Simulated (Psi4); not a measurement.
# GaH2I (SMILES [H][Ga]([H])[I]) at HSE06/def2-SVPD (core potential)

Aim: the energy change on altering one bond length of GaH2I at HSE06/def2-SVPD (core potential), from 2 runs. The job is set up through a Python script.

Program for the calculation: Psi4 1.11.

### 1 The structure to begin with

GaH2I: 4 atoms, total charge 0, spin state singlet. SMILES: `[H][Ga]([H])[I]`. Geometry: a GFN2-xTB relaxation, a rough one for these elements and not checked as a minimum.

Bond lengths: Ga1–I4 2.486 Å, Ga1–H2 1.552 Å, Ga1–H3 1.552 Å. Angles: H2–Ga1–I4 119.1°, H3–Ga1–I4 119.1°, H2–Ga1–H3 121.8°.

### 2 Energy and gradient at HSE06/def2-SVPD (core potential)

The input, job.py:

```python
import psi4

psi4.set_memory(1600000000)
psi4.set_num_threads(1)
psi4.core.set_output_file('output.dat', False)

geom = psi4.geometry("""
0 1
Ga
H 1 1.552145
H 1 1.552021 2 121.82466
I 1 2.486133 3 119.12068 2 -179.44775
symmetry c1
""")

psi4.set_options({
    'basis': 'def2-SVPD',
    'reference': 'rks',
    'puream': True,
    'e_convergence': 1e-09,
    'd_convergence': 1e-08,
    'scf_type': 'pk',
    'dft_radial_points': 99,
    'dft_spherical_points': 590,
})

result, w = psi4.gradient("hse06", molecule=geom, return_wfn=True)
psi4.oeprop(w, "MULLIKEN_CHARGES", "DIPOLE", "LOWDIN_CHARGES", title="HSE06")
print('gradient / Eh bohr^-1')
print(result.np.round(6))
print(f'energy = {w.energy():.10f} Eh')
```

Run with:

```sh
$ python job.py
```

output.dat:

```text
gradient() will perform analytic gradient computation.

   => Loading Basis Set <=

    Name: DEF2-SVPD
    Role: ORBITAL
    Keyword: BASIS

    !!!  WARNING: ECP capability is in beta. Please check occupations closely.  !!!

         ---------------------------------------------------------
                                   SCF
                              RKS Reference
                        1 Threads,   1525 MiB Core
         ---------------------------------------------------------

  ==> Geometry <==

    Molecular point group: c1
    Full point group: C1

    Geometry (in Angstrom), charge = 0, multiplicity = 1:

       Center              X                  Y                   Z               Mass
    ------------   -----------------  -----------------  -----------------  -----------------
         GA          -0.013427402171     1.387252429579     0.770655842309    68.925573500000
         H           -0.013427402171     1.387252429579     2.322800842309     1.007825032230
         H           -0.013427402171     2.705951615041    -0.047758259906     1.007825032230
         I            0.007506089620    -0.785964444774    -0.436633476635   126.904471900000

  Running in c1 symmetry.

  Rotational constants: A =      4.54613  B =      0.05869  C =      0.05794 [cm^-1]
  Rotational constants: A = 136289.59961  B =   1759.43272  C =   1737.00971 [MHz]
  Nuclear repulsion =  193.825302695182529

  Charge       = 0
  Multiplicity = 1
  Electrons    = 58
  Nalpha       = 29
  Nbeta        = 29

  ==> Algorithm <==

  SCF Algorithm Type is PK.
  DIIS enabled.
  MOM disabled.
  Fractional occupation disabled.
  Guess Type is SAD.
  Energy threshold   = 1.00e-09
  Density threshold  = 1.00e-08
  Integral threshold = 1.00e-12

  ==> Primary Basis <==

  Basis Set: DEF2-SVPD
    Blend: DEF2-SVPD
    Number of shells: 35
    Number of basis functions: 89
    Number of Cartesian functions: 96
    Spherical Harmonics?: true
    Max angular momentum: 2

  Core potential: DEF2-SVPD
    Number of shells: 4
    Number of ECP primitives: 29
    Number of ECP core electrons: 28
    Max angular momentum: 3

  ==> DFT Potential <==

   => LibXC <=

    Version 7.1.2

   => Composite Functional: HSE06 <=

    HSE06 Hyb-GGA Exchange-Correlation Functional

    Deriv               =              1
    GGA                 =           TRUE
    Meta                =          FALSE

    Exchange Hybrid     =           TRUE
    MP2 Hybrid          =          FALSE

   => Exchange Functionals <=

    1.0000   short-range part of the PBE (default w=0 gives PBEh) [omega = 0.1100]
    -0.2500   short-range part of the PBE (default w=0 gives PBEh) [omega = 0.1100]

   => Exact (HF) Exchange <=

    -0.2500            HF,LR [omega = 0.1100]
    0.2500               HF

   => Correlation Functionals <=

    1.0000   Perdew, Burke & Ernzerhof

   => LibXC Density Thresholds  <==

    XC_HYB_GGA_XC_HSE06:  1.00E-15

   => Molecular Quadrature <=

    Radial Scheme          =       TREUTLER
    Pruning Scheme         =           NONE
    Nuclear Scheme         =       TREUTLER

    Blocking Scheme        =         OCTREE
    BS radius alpha        =              1
    Pruning alpha          =              1
    Radial Points          =             99
    Spherical Points       =            590
    Total Points           =         224385
    Total Blocks           =           1743
    Max Points             =            256
    Max Functions          =             89
    Weights Tolerance      =       1.00E-15

  ==> Integral Setup <==

  Using in-core PK algorithm.
   Calculation information:
      Number of atoms:                   4
      Number of AO shells:              35
      Number of primitives:             70
      Number of atomic orbitals:        96
      Number of basis functions:        89

      Integral cutoff                 1.00e-12
      Number of threads:                 1

  Performing in-core PK
  Using 24066045 doubles for integral storage.
  We computed 192522 shell quartets total.
  Whereas there are 198765 unique shell quartets.

  Computing range-separated integrals for PK
  We computed 192522 wK shell quartets total.
  Whereas there are 198765 wK unique shell quartets.

  ==> DiskJK: Disk-Based J/K Matrices <==

    J tasked:                  Yes
    K tasked:                  Yes
    wK tasked:                 Yes
    Omega:               1.100E-01
    Memory [MiB]:              668
    Schwarz Cutoff:          1E-12

  Cached 100.0% of DFT collocation blocks in 0.465 [GiB].

  Minimum eigenvalue in the overlap matrix is 2.7467520918E-03.
  Reciprocal condition number of the overlap matrix is 4.8755416478E-04.
    Using symmetric orthogonalization.

  ==> Pre-Iterations <==

  SCF Guess: Superposition of Atomic Densities via on-the-fly atomic UHF (no occupation information).

   -------------------------
    Irrep   Nso     Nmo
   -------------------------
     A         89      89
   -------------------------
    Total      89      89
   -------------------------

  ==> Iterations <==

                        Total Energy        Delta E     RMS |[F,P]|

   @RKS iter SAD: -2218.03793775177292   -2.21804e+03   0.00000e+00
   @RKS iter   1: -2221.23448184315930   -3.19654e+00   2.93197e-02 DIIS/ADIIS
   @RKS iter   2: -2175.05943654084422    4.61750e+01   1.04734e-01 ADIIS
   @RKS iter   3: -2221.15810726216978   -4.60987e+01   3.51838e-02 DIIS/ADIIS
   @RKS iter   4: -2223.23642979965507   -2.07832e+00   3.70087e-03 DIIS/ADIIS
   @RKS iter   5: -2223.21939783228709    1.70320e-02   3.37794e-03 DIIS/ADIIS
   @RKS iter   6: -2223.29770887576569   -7.83110e-02   1.67510e-04 DIIS/ADIIS
   @RKS iter   7: -2223.29785063259578   -1.41757e-04   8.50148e-05 DIIS
   @RKS iter   8: -2223.29787519738557   -2.45648e-05   9.62232e-06 DIIS
   @RKS iter   9: -2223.29787578132527   -5.83940e-07   9.31506e-07 DIIS
   @RKS iter  10: -2223.29787578556079   -4.23552e-09   1.74445e-07 DIIS
   @RKS iter  11: -2223.29787578556261   -1.81899e-12   1.65040e-08 DIIS
   @RKS iter  12: -2223.29787578786681   -2.30420e-09   6.52102e-09 DIIS
   @RKS iter  13: -2223.29787578668629    1.18052e-09   2.74103e-09 DIIS
   @RKS iter  14: -2223.29787578258265    4.10364e-09   1.83117e-09 DIIS
   @RKS iter  15: -2223.29787578556534   -2.98269e-09   2.16418e-09 DIIS
   @RKS iter  16: -2223.29787578585729   -2.91948e-10   2.14329e-09 DIIS
  Energy and wave function converged.

  ==> Post-Iterations <==

   Electrons on quadrature grid:
      Ntotal   =   57.9999996195 ; deviation = -3.805e-07

    Orbital Energies [Eh]
    ---------------------

    Doubly Occupied:

       1A   -372.898626     2A    -46.057315     3A    -40.778055
       4A    -40.774959     5A    -40.773756     6A     -6.884154
       7A     -5.580959     8A     -4.897164     9A     -4.890012
      10A     -4.887683    11A     -3.852991    12A     -3.845180
      13A     -3.841095    14A     -1.924234    15A     -1.922173
      16A     -1.920201    17A     -1.913948    18A     -1.913824
      19A     -0.877101    20A     -0.873767    21A     -0.869860
      22A     -0.868290    23A     -0.867574    24A     -0.692309
      25A     -0.460309    26A     -0.328880    27A     -0.318610
      28A     -0.277265    29A     -0.261897

    Virtual:

      30A     -0.088937    31A     -0.041384    32A     -0.000806
      33A      0.023518    34A      0.036552    35A      0.039499
      36A      0.039913    37A      0.056311    38A      0.057890
      39A      0.067163    40A      0.090035    41A      0.103957
      42A      0.105775    43A      0.132456    44A      0.133736
      45A      0.161196    46A      0.181096    47A      0.188527
      48A      0.193712    49A      0.202618    50A      0.232245
      51A      0.270634    52A      0.274695    53A      0.295048
      54A      0.319341    55A      0.319960    56A      0.340988
      57A      0.439419    58A      0.444430    59A      0.447602
      60A      0.516389    61A      0.546716    62A      0.549620
      63A      0.557431    64A      0.571765    65A      0.592942
      66A      0.605559    67A      0.620035    68A      0.642395
      69A      0.653807    70A      0.689994    71A      0.726072
      72A      0.844101    73A      0.954288    74A      0.992074
      75A      1.674626    76A      1.685312    77A      1.703606
      78A      1.762265    79A      1.823546    80A      1.860415
      81A      2.106233    82A      2.118991    83A      2.207577
      84A      2.399276    85A      2.502532    86A     18.848562
      87A     18.931673    88A     19.363343    89A     56.262001

    Final Occupation by Irrep:
              A
    DOCC [    29 ]
    NA   [    29 ]
    NB   [    29 ]

  @RKS Final Energy: -2223.29787578585729

   => Energetics <=

    Nuclear Repulsion Energy =            193.8253026951825291
    One-Electron Energy =               -3589.0076858479469593
    Two-Electron Energy =                1246.7251471457004754
    DFT Exchange-Correlation Energy =     -74.8406397787932747
    Empirical Dispersion Energy =           0.0000000000000000
    VV10 Nonlocal Energy =                  0.0000000000000000
    Total Energy =                      -2223.2978757858572862

Computation Completed

Properties will be evaluated at   0.000000,   0.000000,   0.000000 [a0]

Properties computed using the SCF density matrix

 Multipole Moments:

 ------------------------------------------------------------------------------------
     Multipole            Electronic (a.u.)      Nuclear  (a.u.)        Total (a.u.)
 ------------------------------------------------------------------------------------

 L = 1.  Multiply by 2.5417464519 to convert [e a0] to [Debye]
 Dipole X            :          0.4744139           -0.4827344           -0.0083205
 Dipole Y            :        -51.4511075           51.8709379            0.4198305
 Dipole Z            :        -28.5846747           28.8174481            0.2327734
 Magnitude           :                                                    0.4801149

 ------------------------------------------------------------------------------------

	total time  =         16 seconds =       0.27 minutes

         ------------------------------------------------------------
                                   SCF GRAD
         ------------------------------------------------------------

  ==> Geometry <==

    Molecular point group: c1
    Full point group: C1

    Geometry (in Angstrom), charge = 0, multiplicity = 1:

       Center              X                  Y                   Z               Mass
    ------------   -----------------  -----------------  -----------------  -----------------
         GA          -0.013427402171     1.387252429579     0.770655842309    68.925573500000
         H           -0.013427402171     1.387252429579     2.322800842309     1.007825032230
         H           -0.013427402171     2.705951615041    -0.047758259906     1.007825032230
         I            0.007506089620    -0.785964444774    -0.436633476635   126.904471900000

  Nuclear repulsion =  193.825302695182529

  ==> Basis Set <==

  Basis Set: DEF2-SVPD
    Blend: DEF2-SVPD
    Number of shells: 35
    Number of basis functions: 89
    Number of Cartesian functions: 96
    Spherical Harmonics?: true
    Max angular momentum: 2

  Core potential: DEF2-SVPD
    Number of shells: 4
    Number of ECP primitives: 29
    Number of ECP core electrons: 28
    Max angular momentum: 3

  ==> DirectJKGrad: Integral-Direct SCF Gradients <==

    Gradient:                    1
    J tasked:                  Yes
    K tasked:                  Yes
    wK tasked:                 Yes
    Omega:               1.100E-01
    Integrals threads:           1
    Schwarz Cutoff:          1E-12

  ==> DFT Potential <==

   => LibXC <=

    Version 7.1.2

   => Composite Functional: HSE06 <=

    HSE06 Hyb-GGA Exchange-Correlation Functional

    Deriv               =              1
    GGA                 =           TRUE
    Meta                =          FALSE

    Exchange Hybrid     =           TRUE
    MP2 Hybrid          =          FALSE

   => Exchange Functionals <=

    1.0000   short-range part of the PBE (default w=0 gives PBEh) [omega = 0.1100]
    -0.2500   short-range part of the PBE (default w=0 gives PBEh) [omega = 0.1100]

   => Exact (HF) Exchange <=

    -0.2500            HF,LR [omega = 0.1100]
    0.2500               HF

   => Correlation Functionals <=

    1.0000   Perdew, Burke & Ernzerhof

   => LibXC Density Thresholds  <==

    XC_HYB_GGA_XC_HSE06:  1.00E-15

   => Molecular Quadrature <=

    Radial Scheme          =       TREUTLER
    Pruning Scheme         =           NONE
    Nuclear Scheme         =       TREUTLER

    Blocking Scheme        =         OCTREE
    BS radius alpha        =              1
    Pruning alpha          =              1
    Radial Points          =             99
    Spherical Points       =            590
    Total Points           =         224385
    Total Blocks           =           1743
    Max Points             =            256
    Max Functions          =             89
    Weights Tolerance      =       1.00E-15

  -Total Gradient:
     Atom            X                  Y                   Z
    ------   -----------------  -----------------  -----------------
       1       -0.000333242952    -0.004384126219    -0.002499392544
       2        0.000132828667     0.003444612207    -0.002598649607
       3        0.000132679020    -0.000401999339     0.004334328725
       4        0.000067068780     0.001322722015     0.000752066775

	total time  =          8 seconds =       0.13 minutes

Properties will be evaluated at   0.000000,   0.000000,   0.000000 [a0]

Properties computed using the HSE06 density matrix

 Multipole Moments:

 ------------------------------------------------------------------------------------
     Multipole            Electronic (a.u.)      Nuclear  (a.u.)        Total (a.u.)
 ------------------------------------------------------------------------------------

 L = 1.  Multiply by 2.5417464519 to convert [e a0] to [Debye]
 Dipole X            :          0.4744139           -0.4827344           -0.0083205
 Dipole Y            :        -51.4511075           51.8709379            0.4198305
 Dipole Z            :        -28.5846747           28.8174481            0.2327734
 Magnitude           :                                                    0.4801149

 ------------------------------------------------------------------------------------
  Mulliken Charges: (a.u.)
   Center  Symbol    Alpha    Beta     Spin     Total
       1    GA    15.37761 15.37761  0.00000  0.24478
       2     H     0.48997  0.48997  0.00000  0.02007
       3     H     0.48991  0.48991  0.00000  0.02018
       4     I    12.64251 12.64251  0.00000 -0.28502

   Total alpha = 29.00000, Total beta = 29.00000, Total charge =  0.00000

  Lowdin Charges: (a.u.)
   Center  Symbol    Alpha    Beta     Spin     Total
       1    GA    15.41719 15.41719  0.00000  0.16561
       2     H     0.57146  0.57146  0.00000 -0.14292
       3     H     0.57147  0.57147  0.00000 -0.14294
       4     I    12.43987 12.43987  0.00000  0.12025

  Total alpha = 29.00000, Total beta = 29.00000, Total charge =  0.00000
```

On the terminal:

```text
gradient / Eh bohr^-1
[[-3.330e-04 -4.384e-03 -2.499e-03]
 [ 1.330e-04  3.445e-03 -2.599e-03]
 [ 1.330e-04 -4.020e-04  4.334e-03]
 [ 6.700e-05  1.323e-03  7.520e-04]]
energy = -2223.2978757859 Eh
```

It took 26 s on 1 thread of AMD EPYC 9B45 (Zen 5), shared host; peak memory 0.88 GiB.

[end of part 1 of 2]
